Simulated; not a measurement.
# Ca3Sb4: what a guessed cell relaxes into

Where does this trial cell of Ca3Sb4 go when cell and atoms are let free?

Program: an electronic-structure code. Level of theory: DFT PBE, scalar-relativistic, plane waves, PAW. These are calculated values, not measurements.

### Step 1. The system as given

It takes space group Pm-3m (No. 221, cubic). The conventional cell has a = 5.383 Å, b = 5.383 Å, c = 5.383 Å, α = 90.00°, β = 90.00°, γ = 90.00°. Ca (site symmetry 4/mmm) has 6 Sb at 2.69 Å as nearest neighbours. Around Sb (site symmetry m-3m) lie 6 Ca at 2.69 Å. Around Sb (site symmetry 4/mmm) lie 4 Ca at 2.69 Å.

Structure file:

```cif
data_structure
_symmetry_space_group_name_H-M 'P 1'
_symmetry_Int_Tables_number 1
_cell_length_a 5.3825
_cell_length_b 5.3825
_cell_length_c 5.3825
_cell_angle_alpha 90.000
_cell_angle_beta 90.000
_cell_angle_gamma 90.000
_cell_volume 155.94
loop_
_atom_site_label
_atom_site_type_symbol
_atom_site_fract_x
_atom_site_fract_y
_atom_site_fract_z
_atom_site_occupancy
Ca1 Ca 0.50000 0.50000 0.00000 1
Ca2 Ca 0.00000 0.50000 0.50000 1
Ca3 Ca 0.50000 0.00000 0.50000 1
Sb1 Sb 0.50000 0.50000 0.50000 1
Sb2 Sb 0.50000 0.00000 0.00000 1
Sb3 Sb 0.00000 0.50000 0.00000 1
Sb4 Sb 0.00000 0.00000 0.50000 1
```

A structure generator made this guess: species swapped into a database cell of W3N4 (Pm-3m, No. 221), with Ca on the W sites and Sb on the N sites. Its size is a rough estimate.

### Step 2. A first look at the guess

File input.yaml:

```yaml
crystal:
  lattice:
    - [5.38251537, 0.0, 0.0]
    - [0.0, 5.38251537, 0.0]
    - [0.0, 0.0, 5.38251537]
  atoms:
    - { symbol: Ca, position: [0.5, 0.5, 0.0] }
    - { symbol: Ca, position: [0.0, 0.5, 0.5] }
    - { symbol: Ca, position: [0.5, 0.0, 0.5] }
    - { symbol: Sb, position: [0.5, 0.5, 0.5] }
    - { symbol: Sb, position: [0.5, 0.0, 0.0] }
    - { symbol: Sb, position: [0.0, 0.5, 0.0] }
    - { symbol: Sb, position: [0.0, 0.0, 0.5] }
basis:
  ecutwfc: 420
kpoints:
  mp_grid: { grid: [4, 4, 4] }
hamiltonian:
  xc: pbe
scf:
  occupations: { method: gaussian, width: 0.1 }
  lower_state_search: "off"
output:
  forces: true
  stress: true
  eigenvalues: true
```

Launch:

```console
> dft run input.yaml --threads 1 --pin off --max-ram 2048MiB --backend cpu --events-out ev --progress --plain --runs-dir out
```

The log of the run, cut to the lines that bear on the results:

```text
[...]
SCF converged after 7 iterations
Free energy (F): -31383.265548 eV
[...]
E sigma→0 (E₀):  -31383.252315 eV
Entropy (-TS):   -0.026466 eV (-3.781 meV/atom)
Fermi energy:    11.673422 eV
[...]
--- Forces (eV/Å), atoms counted from 1 ---
  atom   1  Ca     0.00000000     0.00000000    -0.00000000
  atom   2  Ca     0.00000000    -0.00000000     0.00000000
  atom   3  Ca     0.00000000    -0.00000000    -0.00000000
  atom   4  Sb     0.00000000     0.00000000     0.00000000
  atom   5  Sb     0.00000000    -0.00000000     0.00000000
  atom   6  Sb     0.00000000     0.00000000     0.00000000
  atom   7  Sb     0.00000000    -0.00000000    -0.00000000
[...]
--- Stress (GPa, compression-positive) ---
       35.828347       0.000000       0.000000
       -0.000000      35.828347      -0.000000
        0.000000       0.000000      35.828347
  P = ⅓ Tr σ = 35.8283 GPa (358.283 kbar)
--- Band table (eV; the first three rows and the last of 10) ---
[...]
```

Wall time 5.3 s (1 thread of Arm Neoverse V1, shared host); peak memory 0.39 GiB.

The probe gives pressure 35.8 GPa, largest force 0.00 eV/Å, gap on this mesh none (metal). A guess like this is first relaxed loosely on the coarse mesh.

### Step 3. A loose first relaxation

Edit input.yaml of step 2 so:

```diff
@@ -26 +26,6 @@
   eigenvalues: true
+relax:
+  adjacent_minimum: "off"
+  f_tol: 0.04
+  max_steps: 70
+  cell: { stress_tol: 0.4 }
```

Launch:

```console
> dft run input.yaml --threads 1 --pin off --max-ram 2048MiB --backend cpu --events-out ev --progress --plain --runs-dir out
```

The log of the run:

```text
Warning: RAYON_NUM_THREADS=1 ignored (pool sized by the plan → 1); use --threads N
Engine: dft, aarch64-unknown-linux-gnu
Pseudopotentials: kind: paw
Pseudopotential: Ca, paw, valence charge 10, recommended cutoff 420 eV (normal), Ca.paw
Pseudopotential: Sb, paw, valence charge 15, recommended cutoff 420 eV (normal), Sb.paw
Functional definition: PBE
  parameter kappa = 0.804
  parameter beta = 0.06672455060314922
  exchange = pbe_x(kappa = kappa, mu = beta*pi^2/3)
  correlation = pbe_c(beta = beta)
Crystal: 7 atoms, lattice volume = 155.939 Å³
Basis set: ecut = 420 eV, 2969 PW (Γ), exchange–correlation on 72×72×72 points (8 copies of the dense FFT grid, shifted against one another)
Bands: 54, of which v1, the nominal top of the filled ones, is band 45 counted from 1 (44 counted from 0)
Symmetry: 48 space group operations
Space group: Pm-3m (ITA 221), of the structure as read, at distance tolerance 5.4e-5 Å
k-points: 10 of 64
Non-local potential: Ca, projectors of the file, l = 0: 3, l = 1: 2, l = 2: 2
Non-local potential: Sb, projectors of the file, l = 0: 2, l = 1: 2, l = 2: 2, l = 3: 2
PAW form: soft (Blöchl's): semilocal exchange-correlation on the pseudo side does not see the compensation charge
PAW one-centre angular grid: Ca, 110 points (default); XC on 64 Gauss nodes
PAW one-centre angular grid: Sb, 590 points (default); XC on 64 Gauss nodes
Initial density: superposition of atomic densities (neutral atoms: chi_scale 0, normalization atom), corrected by the library's trained network
Initial wavefunctions: pseudopotential atomic-orbital guess
Functional: x = pbe(κ = 0.804, μ = 0.2195149727645171), c = pbe(β = 0.06672455060314922)
SCF iter   1: F=—  HF=-31383.288497 eV  |F-HF|=—  |Δ(HF+E_count)|=         —  Δρ=4.67e-3  dr2=7.14e-2  ethr=1.77e-3  ⟨swp⟩=11.1  Hψ=2683  notcnv=0  defer=5
preconditioner: auto → Resta (q_TF=auto, 2.489 Å⁻¹)  ε∞=5.9  [insulator: Δε(μ)=0.165 eV  Ē_g=6.867 eV  σ=0.100 eV  W_gap=0.74  n_scr=32 (ndim 8)  ℏωp=15.2 eV  f_vac=0.004  D(μ)=5.74/eV (n_scr^D=32)  ε∞_Penn≈5.9]
SCF iter   2: F=—  HF=-31383.272484 eV  |F-HF|=—  |Δ(HF+E_count)|=   1.60e-2  Δρ=2.52e-3  dr2=2.23e-2  ethr=7.94e-5  ⟨swp⟩=2.0  Hψ=713  notcnv=0  defer=21
SCF iter   3: F=—  HF=-31383.265642 eV  |F-HF|=—  |Δ(HF+E_count)|=   6.84e-3  Δρ=3.26e-4  dr2=2.88e-4  ethr=2.48e-5  ⟨swp⟩=2.0  Hψ=638  notcnv=0  defer=21
SCF iter   4: F=—  HF=-31383.265643 eV  |F-HF|=—  |Δ(HF+E_count)|=   1.73e-6  Δρ=1.39e-4  dr2=4.64e-5  ethr=3.20e-7  ⟨swp⟩=2.5  Hψ=820  notcnv=0  defer=21
SCF iter   5: F=—  HF=-31383.265547 eV  |F-HF|=—  |Δ(HF+E_count)|=   9.59e-5  Δρ=4.66e-5  dr2=7.22e-6  ethr=5.16e-8  ⟨swp⟩=2.0  Hψ=631  notcnv=0  defer=22
SCF iter   6: F=—  HF=-31383.265547 eV  |F-HF|=—  |Δ(HF+E_count)|=   2.21e-7  Δρ=1.50e-5  dr2=4.23e-7  ethr=8.03e-9  ⟨swp⟩=2.4  Hψ=786  notcnv=0  defer=22
SCF iter   7: F=-31383.265548 eV  HF=-31383.265548 eV  |F-HF|=1.73e-8  |Δ(HF+E_count)|=   4.56e-7  Δρ=4.07e-6  dr2=2.88e-8  ethr=1.11e-10  ⟨swp⟩=11.1  Hψ=2348  notcnv=0
SCF 1 converged in 7 iterations: F = -31383.265548 eV  dr2 = 2.88e-8
relax step   1: F+E_penalty+E_count = -31383.26554774 eV  Δ(F+E_penalty+E_count) = +0.000e0 eV  max|allowed force component| = 1.094e-28 eV/Å  Δτ_max = 0.0000 Å  P = +35.828 GPa  Ω = 155.939 Å³  (7 SCF iters, dr2 threshold 1.00e-7 eV, accepted)
Crystal: 7 atoms, lattice volume = 179.875 Å³
Basis set: ecut = 420 eV, 3431 PW (Γ), exchange–correlation on 72×72×72 points (8 copies of the dense FFT grid, shifted against one another)
Initial density: handed on by an earlier stage of this run
Initial wavefunctions: those handed on with the density
iter 1 solved again at ethr=9.70e-4 eV; its pass at ethr=3.10e-3 eV (dr2=8.73e-1 eV) is discarded
SCF iter   1: F=—  HF=-31387.474825 eV  |F-HF|=—  |Δ(HF+E_count)|=         —  Δρ=1.05e-2  dr2=8.75e-1  ethr=9.70e-4  ⟨swp⟩=1.5  Hψ=3140  notcnv=0
preconditioner: auto → LDOS  [insulator: Δε(μ)=0.138 eV  Ē_g=6.754 eV  σ=0.100 eV  W_gap=0.65  n_scr=32 (ndim 8)  ℏωp=14.1 eV  f_vac=0.013  D(μ)=4.78/eV (n_scr^D=26)  ε∞_Penn≈5.4  β→1.0]
SCF iter   2: F=—  HF=-31387.229741 eV  |F-HF|=—  |Δ(HF+E_count)|=   2.45e-1  Δρ=4.03e-3  dr2=5.72e-2  ethr=9.70e-4  ⟨swp⟩=3.8  Hψ=839  notcnv=0
preconditioner: auto → Resta (q_TF=auto, 2.431 Å⁻¹)  ε∞=5.6  [insulator: Δε(μ)=0.146 eV  Ē_g=6.613 eV  σ=0.100 eV  W_gap=0.69  n_scr=32 (ndim 8)  ℏωp=14.1 eV  f_vac=0.007  D(μ)=5.51/eV (n_scr^D=32)  ε∞_Penn≈5.6  β→0.5]
SCF iter   3: F=—  HF=-31387.221909 eV  |F-HF|=—  |Δ(HF+E_count)|=   7.83e-3  Δρ=1.36e-3  dr2=3.45e-3  ethr=6.35e-5  ⟨swp⟩=3.0  Hψ=1109  notcnv=0  defer=8
SCF iter   4: F=—  HF=-31387.222439 eV  |F-HF|=—  |Δ(HF+E_count)|=   5.30e-4  Δρ=5.93e-4  dr2=7.69e-4  ethr=3.83e-6  ⟨swp⟩=2.0  Hψ=802  notcnv=0  defer=9
SCF iter   5: F=—  HF=-31387.222604 eV  |F-HF|=—  |Δ(HF+E_count)|=   1.65e-4  Δρ=2.37e-4  dr2=1.19e-4  ethr=8.55e-7  ⟨swp⟩=2.9  Hψ=773  notcnv=0  defer=9
SCF iter   6: F=—  HF=-31387.223288 eV  |F-HF|=—  |Δ(HF+E_count)|=   6.84e-4  Δρ=4.81e-5  dr2=7.67e-6  ethr=1.32e-7  ⟨swp⟩=2.2  Hψ=921  notcnv=0  defer=9
SCF iter   7: F=-31387.223290 eV  HF=-31387.223290 eV  |F-HF|=2.53e-7  |Δ(HF+E_count)|=   1.12e-6  Δρ=1.21e-5  dr2=4.70e-7  ethr=7.78e-10  ⟨swp⟩=8.0  Hψ=2424  notcnv=0
SCF 2 converged in 7 iterations: F = -31387.223290 eV  dr2 = 4.70e-7
relax step   2: F+E_penalty+E_count = -31387.22328983 eV  Δ(F+E_penalty+E_count) = -3.958e0 eV  max|allowed force component| = 4.046e-29 eV/Å  Δτ_max = 0.0000 Å  P = +18.826 GPa  Ω = 179.875 Å³  energy of the carried Pulay correction = -3.876e-3 eV  (7 SCF iters, dr2 threshold 7.00e-7 eV, accepted)
Crystal: 7 atoms, lattice volume = 206.143 Å³
Basis set: ecut = 420 eV, 3959 PW (Γ), exchange–correlation on 72×72×72 points (8 copies of the dense FFT grid, shifted against one another)
iter 1 solved again at ethr=7.95e-4 eV; its pass at ethr=3.10e-3 eV (dr2=7.15e-1 eV) is discarded
SCF iter   1: F=—  HF=-31389.556988 eV  |F-HF|=—  |Δ(HF+E_count)|=         —  Δρ=8.72e-3  dr2=7.19e-1  ethr=7.95e-4  ⟨swp⟩=1.6  Hψ=3151  notcnv=0
preconditioner: auto → LDOS  [insulator: Δε(μ)=0.118 eV  Ē_g=6.481 eV  σ=0.100 eV  W_gap=0.56  n_scr=32 (ndim 8)  ℏωp=13.2 eV  f_vac=0.018  D(μ)=6.31/eV (n_scr^D=32)  ε∞_Penn≈5.1  β→1.0]
SCF iter   2: F=—  HF=-31389.353600 eV  |F-HF|=—  |Δ(HF+E_count)|=   2.03e-1  Δρ=3.58e-3  dr2=5.04e-2  ethr=7.95e-4  ⟨swp⟩=3.4  Hψ=832  notcnv=0
SCF iter   3: F=—  HF=-31389.356144 eV  |F-HF|=—  |Δ(HF+E_count)|=   2.54e-3  Δρ=1.77e-3  dr2=1.00e-2  ethr=5.60e-5  ⟨swp⟩=2.0  Hψ=1079  notcnv=0  defer=11
SCF iter   4: F=—  HF=-31389.353000 eV  |F-HF|=—  |Δ(HF+E_count)|=   3.14e-3  Δρ=3.50e-4  dr2=3.92e-4  ethr=1.11e-5  ⟨swp⟩=2.0  Hψ=948  notcnv=0  defer=11
SCF iter   5: F=—  HF=-31389.354526 eV  |F-HF|=—  |Δ(HF+E_count)|=   1.53e-3  Δρ=1.02e-4  dr2=6.00e-5  ethr=4.35e-7  ⟨swp⟩=2.0  Hψ=956  notcnv=0  defer=11
SCF iter   6: F=—  HF=-31389.354519 eV  |F-HF|=—  |Δ(HF+E_count)|=   6.84e-6  Δρ=4.74e-5  dr2=9.47e-6  ethr=6.67e-8  ⟨swp⟩=2.2  Hψ=609  notcnv=0  defer=11
SCF iter   7: F=-31389.354519 eV  HF=-31389.354519 eV  |F-HF|=2.49e-7  |Δ(HF+E_count)|=   2.89e-8  Δρ=1.44e-5  dr2=5.39e-7  ethr=7.78e-10  ⟨swp⟩=8.5  Hψ=2591  notcnv=0
SCF 3 converged in 7 iterations: F = -31389.354519 eV  dr2 = 5.39e-7
relax step   3: F+E_penalty+E_count = -31389.35451923 eV  Δ(F+E_penalty+E_count) = -2.131e0 eV  max|allowed force component| = 2.134e-29 eV/Å  Δτ_max = 0.0000 Å  P = +8.171 GPa  Ω = 206.143 Å³  energy of the carried Pulay correction = -7.545e-3 eV  (7 SCF iters, dr2 threshold 7.00e-7 eV, accepted)
[... 13 lines left out ...]
relax step   4: F+E_penalty+E_count = -31390.10451460 eV  Δ(F+E_penalty+E_count) = -7.500e-1 eV  max|allowed force component| = 2.434e-29 eV/Å  Δτ_max = 0.0000 Å  P = +1.536 GPa  Ω = 232.046 Å³  energy of the carried Pulay correction = -1.069e-2 eV  (8 SCF iters, dr2 threshold 7.00e-7 eV, accepted)
[... 11 lines left out ...]
relax step   5: F+E_penalty+E_count = -31390.13815333 eV  Δ(F+E_penalty+E_count) = -3.364e-2 eV  max|allowed force component| = 8.738e-29 eV/Å  Δτ_max = 0.0000 Å  P = +0.066 GPa  Ω = 238.989 Å³  energy of the carried Pulay correction = -1.146e-2 eV  (6 SCF iters, dr2 threshold 7.00e-7 eV, accepted)
[... 11 lines left out ...]
relax step   6: F+E_penalty+E_count = -31390.31514932 eV  Δ(F+E_penalty+E_count) = -1.770e-1 eV  max|allowed force component| = 1.446e-28 eV/Å  Δτ_max = 0.0000 Å  P = +1.517 GPa  Ω = 238.989 Å³  stress off target by 1.52e0 GPa  SCF on the basis re-selected at this cell (its energy is not comparable with the rows above)  (6 SCF iters)
[... 12 lines left out ...]
relax step   7: F+E_penalty+E_count = -31390.36072455 eV  Δ(F+E_penalty+E_count) = -4.558e-2 eV  max|allowed force component| = 1.674e-29 eV/Å  Δτ_max = 0.0000 Å  P = +0.502 GPa  Ω = 246.453 Å³  energy of the carried Pulay correction = -8.448e-4 eV  (6 SCF iters, dr2 threshold 7.00e-7 eV, accepted)
[... 11 lines left out ...]
relax step   8: F+E_penalty+E_count = -31390.36661703 eV  Δ(F+E_penalty+E_count) = -5.892e-3 eV  max|allowed force component| = 2.355e-29 eV/Å  Δτ_max = 0.0000 Å  P = +0.040 GPa  Ω = 250.262 Å³  energy of the carried Pulay correction = -1.323e-3 eV  (6 SCF iters, dr2 threshold 6.29e-7 eV, accepted)
iter 1 solved again at ethr=1.09e-6 eV; its pass at ethr=3.10e-3 eV (dr2=9.82e-4 eV) is discarded
SCF iter   1: F=—  HF=-31390.367770 eV  |F-HF|=—  |Δ(HF+E_count)|=         —  Δρ=4.03e-5  dr2=6.21e-7  ethr=1.09e-6  ⟨swp⟩=3.2  Hψ=4087  notcnv=0
eigensolver tolerance schedule: the retry pair's looser diagonalisation over-reported the residual by 1579.39 of it (diagonalisation noise at 1.25 of the residual, at the tolerance the schedule requests for it); recorded, not acted on — ethr = c·dr2/N_el stays at c = 1.0e-1
preconditioner: auto → LDOS  [insulator: Δε(μ)=0.154 eV  Ē_g=5.924 eV  σ=0.100 eV  W_gap=0.70  n_scr=56 (ndim 8)  ℏωp=12.0 eV  f_vac=0.022  D(μ)=9.66/eV (n_scr^D=80)  ε∞_Penn≈5.1  β→1.0]
SCF iter   2: F=—  HF=-31390.367724 eV  |F-HF|=—  |Δ(HF+E_count)|=   4.64e-5  Δρ=7.88e-6  dr2=1.37e-7  ethr=6.90e-10  ⟨swp⟩=3.0  Hψ=1157  notcnv=0
SCF iter   3: F=—  HF=-31390.367724 eV  |F-HF|=—  |Δ(HF+E_count)|=   4.31e-8  Δρ=2.30e-6  dr2=2.91e-8  ethr=1.52e-10  ⟨swp⟩=2.0  Hψ=992  notcnv=0
SCF iter   4: F=—  HF=-31390.367724 eV  |F-HF|=—  |Δ(HF+E_count)|=   2.78e-9  Δρ=1.10e-6  dr2=1.00e-8  ethr=3.23e-11  ⟨swp⟩=2.9  Hψ=991  notcnv=0
SCF iter   5: F=-31390.367724 eV  HF=-31390.367724 eV  |F-HF|=1.64e-9  |Δ(HF+E_count)|=  4.37e-10  Δρ=5.88e-7  dr2=1.72e-9  ethr=4.98e-12  ⟨swp⟩=9.5  Hψ=2132  notcnv=0
SCF 9 converged in 5 iterations: F = -31390.367724 eV  dr2 = 1.72e-9
relax step   9: F+E_penalty+E_count = -31390.36772383 eV  Δ(F+E_penalty+E_count) = -1.107e-3 eV  max|allowed force component| = 2.246e-29 eV/Å  Δτ_max = 0.0000 Å  P = +0.033 GPa  Ω = 250.262 Å³  stress off target by 3.29e-2 GPa  SCF on the basis re-selected at this cell (its energy is not comparable with the rows above)  (5 SCF iters)
basis re-selected at this cell: Δ(F+E_penalty+E_count) = -1.107e-3 eV, ΔP = -0.007 GPa vs the last step (what re-selecting the basis moved, of the pressure what is left beyond the Pulay correction that the steps carried, after the strain that the cell walked since its last selection, with what the two solves' SCF thresholds leave and, on support functions, any second-order correction that the steps lacked; it is no measure of the basis error at this ecutwfc). This SCF's stress stands 3.29e-2 GPa from its target on what of the cell is left free (relax.cell.stress_tol is 4.00e-1 GPa) and its largest allowed force component is 2.25e-29 eV/Å (relax.f_tol is 4.00e-2 eV/Å): within both
SCF converged after 5 iterations
Free energy (F): -31390.367724 eV
Harris-Foulkes:  -31390.367724 eV  (|F-HF|=1.64e-9)
Internal energy: -31390.319434 eV  (E = F + TS)
E sigma→0 (E₀):  -31390.343579 eV
Entropy (-TS):   -0.048290 eV (-6.899 meV/atom)
Fermi energy:    5.828506 eV
--- Per-component energies (eV) ---
  E_band       = -1299.841605
  E_kinetic    = 1660.785334
  E_local      = -9755.850642  (includes V_loc(G=0)·N_el)
  E_nonlocal   = 1639.534489
  E_hartree    = 4111.818645
  E_xc         = -962.710251
  E_vxc        = -894.811309  (∫ρ·V_xc dr)
  E_paw        = -20877.185540  (= ΣΔE_a)
  E_vpaw       = -2173.138379  (= ΣTr[D̂ρ^β])
  E_aug_tail   = -0.000024  (compensation charges beyond the density's cutoff)
  E_ewald      = -7206.711444
  E_smearing   = -0.048290  (= −TS)
  E_closure    = 0.000000  (closes the sum)
  Σ components = -31390.367724   (vs F -31390.367724, Δ=0.00e0)
--- Forces (eV/Å), atoms counted from 1 ---
  atom   1  Ca    -0.00000000     0.00000000    -0.00000000
  atom   2  Ca    -0.00000000    -0.00000000     0.00000000
  atom   3  Ca     0.00000000    -0.00000000    -0.00000000
  atom   4  Sb     0.00000000    -0.00000000     0.00000000
  atom   5  Sb    -0.00000000     0.00000000    -0.00000000
  atom   6  Sb    -0.00000000     0.00000000     0.00000000
  atom   7  Sb    -0.00000000    -0.00000000     0.00000000
  max |Σ_I F_I| component: 1.95e-29 eV/Å
--- Stress (GPa, compression-positive) ---
        0.032903       0.000000       0.000000
        0.000000       0.032903       0.000000
        0.000000       0.000000       0.032903
  P = ⅓ Tr σ = 0.0329 GPa (0.329 kbar)
--- Band table (eV; the first three rows and the last of 10) ---
  k-point 0: bands = ["-34.3192", "-34.3167", "-34.3167", "-22.3555", "-22.3542", "-22.3542", "-22.2886", "-22.2886", "-22.2886", "-22.2847", "-22.2847", "-22.2847", "-22.1228", "-22.1228", "-22.1216", "-22.0994", "-22.0994", "-22.0994", "-21.8714", "-21.8714", "-21.8478", "-21.8478", "-21.8478", "-15.3808", "-15.3808", "-15.3808", "-15.3602", "-15.3602", "-15.3602", "-15.3505", "-15.3505", "-15.3505", "-3.0680", "-2.0215", "-2.0114", "-2.0114", "3.8167", "3.8167", "3.8167", "5.7278", "5.7278", "5.7278", "5.9310", "5.9310", "5.9310", "7.2365", "7.2365", "7.2365", "7.8018", "7.8018", "7.8018", "9.5562", "9.5562", "9.5562"]
  k-point 1: bands = ["-34.3188", "-34.3170", "-34.3167", "-22.3555", "-22.3544", "-22.3544", "-22.2886", "-22.2880", "-22.2880", "-22.2853", "-22.2853", "-22.2847", "-22.1234", "-22.1229", "-22.1221", "-22.0994", "-22.0994", "-22.0994", "-21.8723", "-21.8714", "-21.8479", "-21.8479", "-21.8478", "-15.3784", "-15.3784", "-15.3753", "-15.3607", "-15.3607", "-15.3591", "-15.3538", "-15.3520", "-15.3520", "-2.9148", "-2.1626", "-1.9890", "-1.9569", "3.9687", "3.9797", "3.9797", "5.2227", "5.2391", "5.2391", "5.4968", "5.9467", "5.9467", "6.2320", "6.8524", "6.8524", "7.9178", "8.6863", "8.6863", "9.3053", "9.8096", "9.9884"]
  k-point 2: bands = ["-34.3183", "-34.3174", "-34.3166", "-22.3555", "-22.3546", "-22.3546", "-22.2886", "-22.2867", "-22.2867", "-22.2867", "-22.2867", "-22.2847", "-22.1241", "-22.1233", "-22.1224", "-22.0994", "-22.0994", "-22.0994", "-21.8733", "-21.8714", "-21.8479", "-21.8479", "-21.8478", "-15.3754", "-15.3754", "-15.3649", "-15.3621", "-15.3619", "-15.3619", "-15.3579", "-15.3535", "-15.3535", "-2.5831", "-2.4907", "-1.9587", "-1.9003", "4.4038", "4.4038", "4.5353", "4.5429", "4.5429", "4.6209", "4.8204", "5.6556", "6.2494", "6.2494", "6.3470", "6.3470", "8.0799", "9.0214", "9.8625", "9.9244", "9.9244", "10.0636"]
  k-point 9: bands = ["-34.3173", "-34.3173", "-34.3173", "-22.3555", "-22.3555", "-22.3555", "-22.2870", "-22.2870", "-22.2870", "-22.2864", "-22.2864", "-22.2864", "-22.1250", "-22.1250", "-22.1250", "-22.1002", "-22.0991", "-22.0991", "-21.8742", "-21.8742", "-21.8480", "-21.8480", "-21.8480", "-15.4014", "-15.3780", "-15.3780", "-15.3780", "-15.3457", "-15.3457", "-15.3409", "-15.3409", "-15.3409", "-2.0782", "-2.0782", "-2.0782", "-2.0380", "3.0099", "3.0099", "3.0099", "3.6290", "5.5086", "5.5086", "5.5086", "5.6436", "5.6436", "5.6436", "6.8568", "6.8568", "10.1027", "10.2850", "10.2850", "10.2850", "10.5668", "10.5668"]
--- Relaxed structure (7 steps of the walk, 7 accepted, 2 SCFs on fresh bases) ---
  F+E_penalty+E_count = -31390.36772383 eV   max|allowed force component| = 2.246e-29 eV/Å   (the final SCF, on the basis selected at the relaxed cell)
  cell:  # Å, volume = 250.2624 Å³
    - [6.301808130974178, -1.5086451231033345e-33, 7.703719777548943e-34]
    - [-6.098778157226244e-34, 6.301808130974178, 0.0]
    - [1.5407439555097887e-33, 0.0, 6.301808130974177]
  atoms:
    - { symbol: Ca, position: [0.5, 0.5, -1.0819560944472868e-34] }
    - { symbol: Ca, position: [-7.445902571214735e-34, 0.5, 0.5] }
    - { symbol: Ca, position: [0.5, -1.5675584360498498e-34, 0.5] }
    - { symbol: Sb, position: [0.5, 0.5, 0.5] }
    - { symbol: Sb, position: [0.5, 1.772022579882692e-34, 3.4929291238201436e-35] }
    - { symbol: Sb, position: [2.5728404765396917e-34, 0.5, 3.4929291238044143e-35] }
    - { symbol: Sb, position: [-3.1521555507742326e-34, 1.7720225798802786e-34, 0.5] }
```

Run time: 76 s. Hardware: 1 thread of Arm Neoverse V1, shared host; peak memory 0.49 GiB.

The steps of the relaxation:

```
step  energy from step 1 (eV/cell)  largest force component (eV/Å)  pressure (GPa)  volume (Å³)
   1                        0.0000                          0.0000           35.83       155.94
   2                       -3.9577                          0.0000           18.83       179.88
   3                       -6.0890                          0.0000            8.17       206.14
   4                       -6.8390                          0.0000            1.54       232.05
   5                       -6.8726                          0.0000            0.07       238.99
   6                       -7.0496                          0.0000            1.52       238.99
   7                       -7.0952                          0.0000            0.50       246.45
   8                       -7.1011                          0.0000            0.04       250.26
   9                       -7.1022                          0.0000            0.03       250.26
```

Step 1 is the start. Steps 6, 9 each repeat the geometry before them on a plane-wave basis chosen anew, so the energy can jump there without any move.

|  | before | after | change |
| --- | --- | --- | --- |
| a (Å) | 5.383 | 6.302 | +17.1 % |
| b (Å) | 5.383 | 6.302 | +17.1 % |
| c (Å) | 5.383 | 6.302 | +17.1 % |
| volume (Å³/atom) | 22.28 | 35.75 | +60.5 % |
| shortest distance (Å) | 2.691 | 3.151 | +17.1 % |
| space group (0.01 Å) | Pm-3m | Pm-3m | same |

Forces and stress were held to the start's 48 operations: a distortion of lower symmetry was not tested.

(Part 1 of 2 ends here.)
